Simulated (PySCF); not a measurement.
**methyldichloroborane (CH₃BCl₂): spin-spin couplings and electronic excitations at several levels of theory**

How much do the spin-spin couplings and electronic excitations of methyldichloroborane (CH₃BCl₂) (`CB(Cl)Cl`) depend on the level of theory, and what does each level cost?

Programs: PySCF 2.14.0, with density-fitted response routines of our own. Each step states its level of theory. These are calculated values for one molecule in the gas phase, unless marked as measured. Atoms are numbered from 0 throughout.

## 1. The molecule as given

7 atoms, charge 0, multiplicity 1; geometry from: PBE0-D3(BJ)/def2-SVP.

Bonds of the start (Å): C0–B1 1.56, B1–Cl2 1.75, B1–Cl3 1.76, C0–H4 1.10, C0–H5 1.10, C0–H6 1.10.

## 2. Indirect couplings: B3LYP/def2-TZVP

The job: settings as JSON, then the geometry in Å.

```
{"job": {"kind": "j", "xc": "B3LYP", "basis": "def2-TZVP"}, "charge": 0, "multiplicity": 1}
C     -0.505217    -0.170785     0.123826
B      1.047260    -0.141683     0.004131
Cl     1.946141     1.359574    -0.105797
Cl     1.964726    -1.639602    -0.033728
H     -0.959194     0.827726     0.157184
H     -0.799266    -0.734375     1.024780
H     -0.926612    -0.729076    -0.729316
```

Method: B3LYP/def2-TZVP indirect spin-spin coupling, non-relativistic, gas phase.

Command:

```console
> OMP_NUM_THREADS=1 python probes_run.py task.json out
```

This one command runs all jobs of the session in turn.

The program printed:

```text
coarse grid: 7280 points
cycle   1  E = -985.3110623372  dE =  2.832e-01  |g| = 3.835e-01  |ddm| = 2.002e+00
cycle   2  E = -985.3036481514  dE =  7.414e-03  |g| = 4.303e-01  |ddm| = 6.052e-01
cycle   3  E = -985.3481260596  dE = -4.448e-02  |g| = 4.117e-02  |ddm| = 2.955e-01
cycle   4  E = -985.3483844494  dE = -2.584e-04  |g| = 2.538e-02  |ddm| = 5.193e-02
cycle   5  E = -985.3485541511  dE = -1.697e-04  |g| = 5.140e-03  |ddm| = 1.980e-02
cycle   6  E = -985.3485606912  dE = -6.540e-06  |g| = 1.540e-03  |ddm| = 4.975e-03
final grid: 62024 points
cycle   7  E = -985.3411130936  dE = -2.248e-05  |g| = 7.430e-03  |ddm| = 3.704e-02
cycle   8  E = -985.3411055887  dE =  7.505e-06  |g| = 8.948e-03  |ddm| = 1.037e-02
cycle   9  E = -985.3411240397  dE = -1.845e-05  |g| = 9.452e-04  |ddm| = 6.088e-03
cycle  10  E = -985.3411242684  dE = -2.287e-07  |g| = 2.469e-04  |ddm| = 8.099e-04
cycle  11  E = -985.3411242836  dE = -1.523e-08  |g| = 4.537e-05  |ddm| = 1.668e-04
cycle  12  E = -985.3411242840  dE = -3.877e-10  |g| = 1.011e-05  |ddm| = 4.346e-05
converged SCF energy = -985.3411242840

Indirect spin-spin couplings (Hz)
  i      j    bonds     total        FC       PSO       DSO        SD
  0 C    1 B    1     74.862    76.133    -1.775     0.273     0.230
  0 C    4 H    1    128.926   126.770     1.620     0.607    -0.072
  0 C    5 H    1    117.997   115.613     1.863     0.620    -0.099
  0 C    6 H    1    116.945   114.539     1.886     0.622    -0.102
  1 B    4 H    2     -5.543    -5.373    -0.205    -0.046     0.081
  1 B    5 H    2     -5.713    -5.889    -0.037     0.039     0.174
  1 B    6 H    2     -5.767    -5.976    -0.025     0.049     0.185
  4 H    5 H    2    -11.083   -11.285     2.513    -2.548     0.236
  4 H    6 H    2    -11.574   -11.788     2.498    -2.523     0.239
  5 H    6 H    2    -17.940   -18.344     2.315    -2.213     0.301
```

Run time: 23 s. Hardware: 1 thread of Arm Neoverse N1, shared host; peak memory 0.64 GiB.

This basis has no tight s functions, so the Fermi-contact terms are rough.

Couplings of 1 Hz or more, nine at most for each number of bonds, with means over like pairs (isotopes 11B, 13C, 1H):

```
 pair  bonds  J (Hz)  Fermi contact (Hz)
C0–H4      1   121.3               119.0
C0–B1      1    74.9                76.1
H4–H5      2   -13.5               -13.8
B1–H4      2    -5.7                -5.7
```

The response was solved for the nuclei of B, C, H alone, so couplings that need other nuclei can be missing.

Quadrupole couplings from the field gradients of the same density:

```
atom  isotope  eQq/h (MHz)     η
 Cl3     35Cl        -40.5  0.65
 Cl2     35Cl        -40.1  0.72
  B1      11B        3.731  0.71
```

## 3. J couplings: B3LYP/cc-pVTZ

The job, as its differences from that of step 2:

```diff
@@ -1,2 +1,2 @@
-{"job": {"kind": "j", "xc": "B3LYP", "basis": "def2-TZVP"}, "charge": 0, "multiplicity": 1}
+{"job": {"kind": "j", "xc": "B3LYP", "basis": "cc-pVTZ"}, "charge": 0, "multiplicity": 1}
 C     -0.505217    -0.170785     0.123826
```

With the program's defaults for keys left out, this is: B3LYP/cc-pVTZ indirect spin-spin coupling, non-relativistic, gas phase.

The program printed:

```text
coarse grid: 7280 points
cycle   1  E = -985.3039537341  dE =  2.894e-01  |g| = 3.829e-01  |ddm| = 5.170e+00
cycle   2  E = -985.2958287586  dE =  8.125e-03  |g| = 4.343e-01  |ddm| = 1.444e+00
cycle   3  E = -985.3414103734  dE = -4.558e-02  |g| = 3.960e-02  |ddm| = 7.337e-01
cycle   4  E = -985.3416984363  dE = -2.881e-04  |g| = 2.339e-02  |ddm| = 9.120e-02
cycle   5  E = -985.3418464876  dE = -1.481e-04  |g| = 5.514e-03  |ddm| = 3.818e-02
cycle   6  E = -985.3418542887  dE = -7.801e-06  |g| = 6.366e-04  |ddm| = 9.349e-03
final grid: 62024 points
cycle   7  E = -985.3539160874  dE = -2.752e-05  |g| = 6.305e-03  |ddm| = 5.518e-02
cycle   8  E = -985.3539111286  dE =  4.959e-06  |g| = 7.482e-03  |ddm| = 2.140e-02
cycle   9  E = -985.3539244280  dE = -1.330e-05  |g| = 7.294e-04  |ddm| = 1.254e-02
cycle  10  E = -985.3539245623  dE = -1.342e-07  |g| = 2.513e-04  |ddm| = 1.337e-03
cycle  11  E = -985.3539245789  dE = -1.669e-08  |g| = 4.592e-05  |ddm| = 3.904e-04
cycle  12  E = -985.3539245794  dE = -4.447e-10  |g| = 8.655e-06  |ddm| = 8.081e-05
converged SCF energy = -985.3539245794

Indirect spin-spin couplings (Hz)
  i      j    bonds     total        FC       PSO       DSO        SD
  0 C    1 B    1     71.603    72.946    -1.878     0.275     0.259
  0 C    4 H    1    120.931   118.503     1.661     0.583     0.184
  0 C    5 H    1    109.977   107.324     1.888     0.597     0.168
  0 C    6 H    1    108.941   106.267     1.910     0.599     0.165
  1 B    4 H    2     -4.417    -4.353    -0.092    -0.049     0.077
  1 B    5 H    2     -4.519    -4.815     0.075     0.036     0.185
  1 B    6 H    2     -4.579    -4.909     0.087     0.046     0.198
  4 H    5 H    2    -10.535   -11.030     2.798    -2.593     0.289
  4 H    6 H    2    -11.015   -11.520     2.781    -2.568     0.293
  5 H    6 H    2    -17.354   -18.024     2.569    -2.259     0.359
```

Run time: 26 s. Hardware: 1 thread of Arm Neoverse N1, shared host; peak memory 0.72 GiB.

The basis is not made for couplings: without tight functions at the nuclei these values are rough.

This run: J(C0,H4) 113.3 Hz, J(C0,B1) 71.6 Hz, J(H4,H5) -13.0 Hz (means over like pairs).

## 4. Indirect couplings: B3LYP/6-31G*

The job, as its differences from that of step 3:

```diff
@@ -1,2 +1,2 @@
-{"job": {"kind": "j", "xc": "B3LYP", "basis": "cc-pVTZ"}, "charge": 0, "multiplicity": 1}
+{"job": {"kind": "j", "xc": "B3LYP", "basis": "6-31G*"}, "charge": 0, "multiplicity": 1}
 C     -0.505217    -0.170785     0.123826
```

Level: B3LYP/6-31G* indirect spin-spin coupling, non-relativistic, gas phase.

The program printed:

```text
coarse grid: 7280 points
cycle   1  E = -985.2491944127  dE =  3.015e-01  |g| = 3.840e-01  |ddm| = 2.507e+00
cycle   2  E = -985.2419746565  dE =  7.220e-03  |g| = 4.227e-01  |ddm| = 8.216e-01
cycle   3  E = -985.2896767010  dE = -4.770e-02  |g| = 3.977e-02  |ddm| = 4.369e-01
cycle   4  E = -985.2901031834  dE = -4.265e-04  |g| = 1.215e-02  |ddm| = 6.576e-02
cycle   5  E = -985.2901403162  dE = -3.713e-05  |g| = 4.722e-03  |ddm| = 2.059e-02
cycle   6  E = -985.2901468138  dE = -6.498e-06  |g| = 1.933e-04  |ddm| = 5.958e-03
final grid: 62024 points
cycle   7  E = -985.2449028033  dE = -4.918e-06  |g| = 4.955e-03  |ddm| = 1.403e-02
cycle   8  E = -985.2448993804  dE =  3.423e-06  |g| = 6.103e-03  |ddm| = 1.071e-02
cycle   9  E = -985.2449093478  dE = -9.967e-06  |g| = 4.477e-04  |ddm| = 6.301e-03
cycle  10  E = -985.2449094055  dE = -5.770e-08  |g| = 7.704e-05  |ddm| = 6.790e-04
cycle  11  E = -985.2449094070  dE = -1.523e-09  |g| = 2.274e-05  |ddm| = 1.116e-04
cycle  12  E = -985.2449094071  dE = -1.419e-10  |g| = 2.743e-06  |ddm| = 2.909e-05
converged SCF energy = -985.2449094071

Indirect spin-spin couplings (Hz)
  i      j    bonds     total        FC       PSO       DSO        SD
  0 C    1 B    1     84.179    85.218    -1.560     0.271     0.250
  0 C    4 H    1    145.310   143.278     1.198     0.650     0.183
  0 C    5 H    1    136.718   134.496     1.392     0.663     0.167
  0 C    6 H    1    135.893   133.653     1.411     0.665     0.164
  1 B    4 H    2     -4.401    -4.308    -0.114    -0.043     0.064
  1 B    5 H    2     -3.097    -3.339     0.055     0.042     0.146
  1 B    6 H    2     -3.021    -3.297     0.069     0.053     0.155
  4 H    5 H    2    -14.669   -14.080     1.627    -2.472     0.256
  4 H    6 H    2    -15.120   -14.551     1.618    -2.448     0.261
  5 H    6 H    2    -21.218   -20.949     1.530    -2.139     0.339
```

Wall time 9.2 s (1 thread of Arm Neoverse N1, shared host); peak memory 0.45 GiB.

The basis is not made for couplings: without tight functions at the nuclei these values are rough.

In short: J(C0,H4) 139.3 Hz, J(C0,B1) 84.2 Hz, J(H4,H5) -17.0 Hz (means over like pairs).

## 5. Ultraviolet spectrum: HF/def2-SVPD

The job, as its differences from that of step 4:

```diff
@@ -1,2 +1,2 @@
-{"job": {"kind": "j", "xc": "B3LYP", "basis": "6-31G*"}, "charge": 0, "multiplicity": 1}
+{"job": {"kind": "uv", "xc": "HF", "basis": "def2-SVPD", "ip": true}, "charge": 0, "multiplicity": 1}
 C     -0.505217    -0.170785     0.123826
```

Method: TDDFT HF/def2-SVPD, vertical, gas phase, core orbitals frozen in the response.

The program printed:

```text
final grid: 62024 points
cycle   1  E = -983.0106792301  dE =  5.252e-01  |g| = 4.111e-01  |ddm| = 2.867e+00
cycle   2  E = -983.0606739007  dE = -4.999e-02  |g| = 2.090e-01  |ddm| = 8.466e-01
cycle   3  E = -983.0733517027  dE = -1.268e-02  |g| = 4.269e-02  |ddm| = 3.459e-01
cycle   4  E = -983.0743118589  dE = -9.602e-04  |g| = 6.092e-03  |ddm| = 9.500e-02
cycle   5  E = -983.0743413897  dE = -2.953e-05  |g| = 1.702e-03  |ddm| = 1.659e-02
cycle   6  E = -983.0743435320  dE = -2.142e-06  |g| = 5.146e-04  |ddm| = 4.508e-03
cycle   7  E = -983.0743437293  dE = -1.973e-07  |g| = 1.349e-04  |ddm| = 1.249e-03
cycle   8  E = -983.0743437423  dE = -1.298e-08  |g| = 3.670e-05  |ddm| = 3.344e-04
cycle   9  E = -983.0743437432  dE = -9.434e-10  |g| = 1.061e-05  |ddm| = 8.980e-05
converged SCF energy = -983.0743437432

Static polarisability (au): isotropic 50.195, principal 40.696 51.984 57.907

Singlet excitations
state   eV       nm        f      main configurations
  1   7.5332    164.6   0.00074   H-1->L+1 0.88
  2   7.8333    158.3   0.00000   H->L+1 0.90
  3   8.7429    141.8   0.15504   H-2->L+1 0.92
  4   9.3760    132.2   0.05465   H->L 0.79
  5   9.6024    129.1   0.05068   H-1->L 0.64, H-3->L+1 0.13, H->L+2 0.11
  6   9.7183    127.6   0.23394   H-3->L+1 0.77, H-1->L 0.13
  7   9.7450    127.2   0.00029   H-2->L 0.51, H-4->L+1 0.29
  8   9.8038    126.5   0.00084   H-4->L+1 0.54, H-2->L 0.30
  9  10.1910    121.7   0.00002   H-5->L+1 0.85
 10  10.3311    120.0   0.00264   H->L+5 0.33, H-1->L+2 0.10, H->L+17 0.09

Triplet excitations (Tamm-Dancoff, eV): 6.9648 7.6231 7.6320 8.3295
Vertical ionisation energy (delta-SCF) = 11.2696 eV
```

Wall time 12 s (1 thread of Arm Neoverse N1, shared host); peak memory 0.45 GiB.

Frontier orbitals and where they lie:

```
orbital      eV                        atoms
 HOMO−3  -13.80  Cl2 39 %, Cl3 34 %, B1 12 %
 HOMO−2  -12.76  Cl3 48 %, Cl2 42 %, B1 10 %
 HOMO−1  -12.58  Cl3 35 %, Cl2 30 %, C0 16 %
   HOMO  -12.34           Cl2 49 %, Cl3 45 %
   LUMO    1.60  B1 64 %, Cl2 12 %, Cl3 11 %
 LUMO+1    2.47  B1 41 %, Cl2 20 %, Cl3 18 %
 LUMO+2    3.04           Cl3 50 %, Cl2 48 %
```

With each of the 10 states as a Gaussian band of 0.4 eV half-width at 1/e, the curve within the window shown has maxima at 142 nm (ε 6,500), 129 nm (ε 13,000) L/(mol cm). Beyond the last state computed it falls off for lack of states. The curve at chosen wavelengths:

| nm | ε (L/mol/cm) |
| --- | --- |
| 117 | 116 |
| 119 | 453 |
| 122 | 2678 |
| 124 | 6083 |
| 127 | 11623 |
| 129 | 12666 |
| 132 | 9654 |
| 134 | 7034 |
| 137 | 5483 |
| 139 | 5926 |
| 142 | 6522 |
| 144 | 5899 |
| 147 | 3764 |
| 149 | 2304 |
| 152 | 851 |
| 154 | 377 |
| 157 | 99 |
| 159 | 47 |
| 162 | 31 |
| 164 | 31 |
| 167 | 29 |
| 169 | 24 |
| 172 | 16 |
| 174 | 11 |
| 177 | 6 |
| 179 | 3 |

Further results of this job:

```
           property  computed
  dipole moment (D)      1.64
polarisability (Å³)      7.44
 HOMO–LUMO gap (eV)     13.94
      −ε(HOMO) (eV)     12.34
```

## 6. Excited states and response: LDA/def2-SVPD

The job, as its differences from that of step 5:

```diff
@@ -1,2 +1,2 @@
-{"job": {"kind": "uv", "xc": "HF", "basis": "def2-SVPD", "ip": true}, "charge": 0, "multiplicity": 1}
+{"job": {"kind": "uv", "xc": "LDA", "basis": "def2-SVPD", "ip": true}, "charge": 0, "multiplicity": 1}
 C     -0.505217    -0.170785     0.123826
```

Method: TDDFT LDA/def2-SVPD, vertical, gas phase, core orbitals frozen in the response.

The program printed:

```text
coarse grid: 7280 points
cycle   1  E = -981.1664004965  dE =  2.047e-01  |g| = 4.245e-01  |ddm| = 3.308e+00
cycle   2  E = -981.1151641204  dE =  5.124e-02  |g| = 6.037e-01  |ddm| = 1.044e+00
cycle   3  E = -981.2139623437  dE = -9.880e-02  |g| = 4.729e-02  |ddm| = 6.121e-01
cycle   4  E = -981.2144873176  dE = -5.250e-04  |g| = 2.341e-02  |ddm| = 9.746e-02
cycle   5  E = -981.2146083022  dE = -1.210e-04  |g| = 8.958e-03  |ddm| = 3.423e-02
cycle   6  E = -981.2146322434  dE = -2.394e-05  |g| = 7.168e-04  |ddm| = 1.093e-02
cycle   7  E = -981.2146324030  dE = -1.595e-07  |g| = 1.671e-04  |ddm| = 1.174e-03
final grid: 62024 points
cycle   8  E = -981.3114734091  dE = -1.562e-05  |g| = 3.791e-03  |ddm| = 5.675e-02
cycle   9  E = -981.3114670781  dE =  6.331e-06  |g| = 6.134e-03  |ddm| = 1.008e-02
cycle  10  E = -981.3114768695  dE = -9.791e-06  |g| = 5.969e-04  |ddm| = 6.680e-03
cycle  11  E = -981.3114769689  dE = -9.937e-08  |g| = 2.102e-04  |ddm| = 9.000e-04
cycle  12  E = -981.3114769811  dE = -1.223e-08  |g| = 3.444e-05  |ddm| = 2.616e-04
cycle  13  E = -981.3114769814  dE = -2.974e-10  |g| = 7.117e-06  |ddm| = 5.191e-05
converged SCF energy = -981.3114769814

Static polarisability (au): isotropic 57.469, principal 43.962 60.965 67.479

Singlet excitations
state   eV       nm        f      main configurations
  1   5.2647    235.5   0.00002   H->L 1.00
  2   5.5232    224.5   0.00036   H-1->L 0.99
  3   6.4826    191.3   0.12582   H-2->L 0.94
  4   7.2406    171.2   0.01938   H-4->L 0.78, H-3->L 0.18
  5   7.2413    171.2   0.06995   H-3->L 0.69, H-4->L 0.20
  6   7.2652    170.7   0.03902   H->L+1 0.95
  7   7.5106    165.1   0.12756   H-1->L+1 0.95
  8   7.8310    158.3   0.00001   H-2->L+1 1.00
  9   7.8941    157.1   0.00160   H-5->L 0.98
 10   8.6232    143.8   0.04771   H->L+2 0.86

Triplet excitations (Tamm-Dancoff, eV): 5.1138 5.2658 5.5692 6.2745
Vertical ionisation energy (delta-SCF) = 11.2976 eV
Vertical electron affinity (delta-SCF) = -0.4265 eV
```

Run time: 74 s. Hardware: 1 thread of Arm Neoverse N1, shared host; peak memory 0.45 GiB.

This run: HOMO -7.72 eV, LUMO -2.54 eV; lowest singlet 5.26 eV.

## 7. TDDFT and polarisability: PBE/def2-SVPD

The job, as its differences from that of step 6:

```diff
@@ -1,2 +1,2 @@
-{"job": {"kind": "uv", "xc": "LDA", "basis": "def2-SVPD", "ip": true}, "charge": 0, "multiplicity": 1}
+{"job": {"kind": "uv", "xc": "PBE", "basis": "def2-SVPD", "ip": true}, "charge": 0, "multiplicity": 1}
 C     -0.505217    -0.170785     0.123826
```

With the program's defaults for keys left out, this is: TDDFT PBE/def2-SVPD, vertical, gas phase, core orbitals frozen in the response.

The program printed:

```text
coarse grid: 7280 points
cycle   1  E = -984.2823945188  dE =  2.093e-01  |g| = 4.061e-01  |ddm| = 3.357e+00
cycle   2  E = -984.2408967250  dE =  4.150e-02  |g| = 5.600e-01  |ddm| = 1.021e+00
cycle   3  E = -984.3265245636  dE = -8.563e-02  |g| = 4.222e-02  |ddm| = 5.806e-01
cycle   4  E = -984.3269717417  dE = -4.472e-04  |g| = 1.715e-02  |ddm| = 8.340e-02
cycle   5  E = -984.3270345427  dE = -6.280e-05  |g| = 7.451e-03  |ddm| = 2.616e-02
cycle   6  E = -984.3270512480  dE = -1.671e-05  |g| = 5.425e-04  |ddm| = 9.042e-03
cycle   7  E = -984.3270513268  dE = -7.884e-08  |g| = 1.974e-04  |ddm| = 9.420e-04
final grid: 62024 points
cycle   8  E = -984.4597050384  dE = -1.161e-05  |g| = 8.414e-03  |ddm| = 6.174e-02
cycle   9  E = -984.4596726423  dE =  3.240e-05  |g| = 1.375e-02  |ddm| = 2.189e-02
cycle  10  E = -984.4597232899  dE = -5.065e-05  |g| = 1.416e-03  |ddm| = 1.439e-02
cycle  11  E = -984.4597238648  dE = -5.749e-07  |g| = 1.848e-04  |ddm| = 1.841e-03
cycle  12  E = -984.4597238748  dE = -1.005e-08  |g| = 4.964e-05  |ddm| = 3.600e-04
cycle  13  E = -984.4597238756  dE = -7.299e-10  |g| = 1.022e-05  |ddm| = 7.527e-05
converged SCF energy = -984.4597238756

Static polarisability (au): isotropic 56.955, principal 43.562 60.255 67.047

Singlet excitations
state   eV       nm        f      main configurations
  1   5.3641    231.1   0.00002   H->L 1.00
  2   5.6060    221.2   0.00036   H-1->L 0.99
  3   6.5389    189.6   0.12349   H-2->L 0.94
  4   7.1900    172.4   0.03451   H->L+1 0.99
  5   7.2959    169.9   0.04437   H-3->L 0.78, H-1->L+1 0.18
  6   7.3779    168.0   0.00125   H-4->L 0.99
  7   7.4424    166.6   0.16563   H-1->L+1 0.82, H-3->L 0.17
  8   7.7477    160.0   0.00002   H-2->L+1 1.00
  9   7.9427    156.1   0.00141   H-5->L 0.98
 10   8.5261    145.4   0.04092   H->L+2 0.87

Triplet excitations (Tamm-Dancoff, eV): 5.1915 5.2904 5.5946 6.2292
Vertical ionisation energy (delta-SCF) = 11.1354 eV
Vertical electron affinity (delta-SCF) = -0.4884 eV
```

Wall time 85 s (1 thread of Arm Neoverse N1, shared host); peak memory 0.45 GiB.

In short: HOMO -7.62 eV, LUMO -2.33 eV; lowest singlet 5.36 eV.

## 8. TDDFT and polarisability: B3LYP/def2-SVPD

The job, as its differences from that of step 7:

```diff
@@ -1,2 +1,2 @@
-{"job": {"kind": "uv", "xc": "PBE", "basis": "def2-SVPD", "ip": true}, "charge": 0, "multiplicity": 1}
+{"job": {"kind": "uv", "xc": "B3LYP", "basis": "def2-SVPD", "ip": true}, "charge": 0, "multiplicity": 1}
 C     -0.505217    -0.170785     0.123826
```

Level: TDDFT B3LYP/def2-SVPD, vertical, gas phase, core orbitals frozen in the response.

The program printed:

```text
coarse grid: 7280 points
cycle   1  E = -984.8314818209  dE =  2.603e-01  |g| = 3.546e-01  |ddm| = 3.257e+00
cycle   2  E = -984.8234134395  dE =  8.068e-03  |g| = 4.015e-01  |ddm| = 8.881e-01
cycle   3  E = -984.8653477657  dE = -4.193e-02  |g| = 3.590e-02  |ddm| = 4.726e-01
cycle   4  E = -984.8656536937  dE = -3.059e-04  |g| = 1.653e-02  |ddm| = 6.057e-02
cycle   5  E = -984.8657300088  dE = -7.632e-05  |g| = 4.741e-03  |ddm| = 2.375e-02
cycle   6  E = -984.8657362277  dE = -6.219e-06  |g| = 2.703e-04  |ddm| = 6.181e-03
final grid: 62024 points
cycle   7  E = -984.9688384355  dE = -1.380e-05  |g| = 4.684e-03  |ddm| = 5.160e-02
cycle   8  E = -984.9688355515  dE =  2.884e-06  |g| = 5.654e-03  |ddm| = 1.190e-02
cycle   9  E = -984.9688438566  dE = -8.305e-06  |g| = 5.022e-04  |ddm| = 6.498e-03
cycle  10  E = -984.9688439302  dE = -7.363e-08  |g| = 1.220e-04  |ddm| = 7.290e-04
cycle  11  E = -984.9688439342  dE = -3.978e-09  |g| = 2.904e-05  |ddm| = 1.752e-04
cycle  12  E = -984.9688439344  dE = -2.074e-10  |g| = 4.920e-06  |ddm| = 4.248e-05
converged SCF energy = -984.9688439344

Static polarisability (au): isotropic 55.084, principal 42.818 57.859 64.574

Singlet excitations
state   eV       nm        f      main configurations
  1   5.8655    211.4   0.00002   H->L 1.00
  2   6.0372    205.4   0.00040   H-1->L 1.00
  3   6.9610    178.1   0.13189   H-2->L 0.95
  4   7.7241    160.5   0.03982   H->L+1 0.98
  5   7.7854    159.3   0.05996   H-3->L 0.87, H-1->L+1 0.09
  6   7.9660    155.6   0.00134   H-4->L 0.98
  7   7.9776    155.4   0.16448   H-1->L+1 0.90, H-3->L 0.09
  8   8.2236    150.8   0.00001   H-2->L+1 0.99
  9   8.3937    147.7   0.00115   H-5->L 0.98
 10   9.0118    137.6   0.01900   H->L+2 0.66, H-1->L+3 0.18, H->L+5 0.11

Triplet excitations (Tamm-Dancoff, eV): 5.6893 5.7352 6.0296 6.7352
Vertical ionisation energy (delta-SCF) = 11.2558 eV
Vertical electron affinity (delta-SCF) = -0.5242 eV
```

Run time: 57 s. Hardware: 1 thread of Arm Neoverse N1, shared host; peak memory 0.53 GiB.

In short: HOMO -8.74 eV, LUMO -1.55 eV; lowest singlet 5.87 eV.

(Continued in part 2 of 2.)
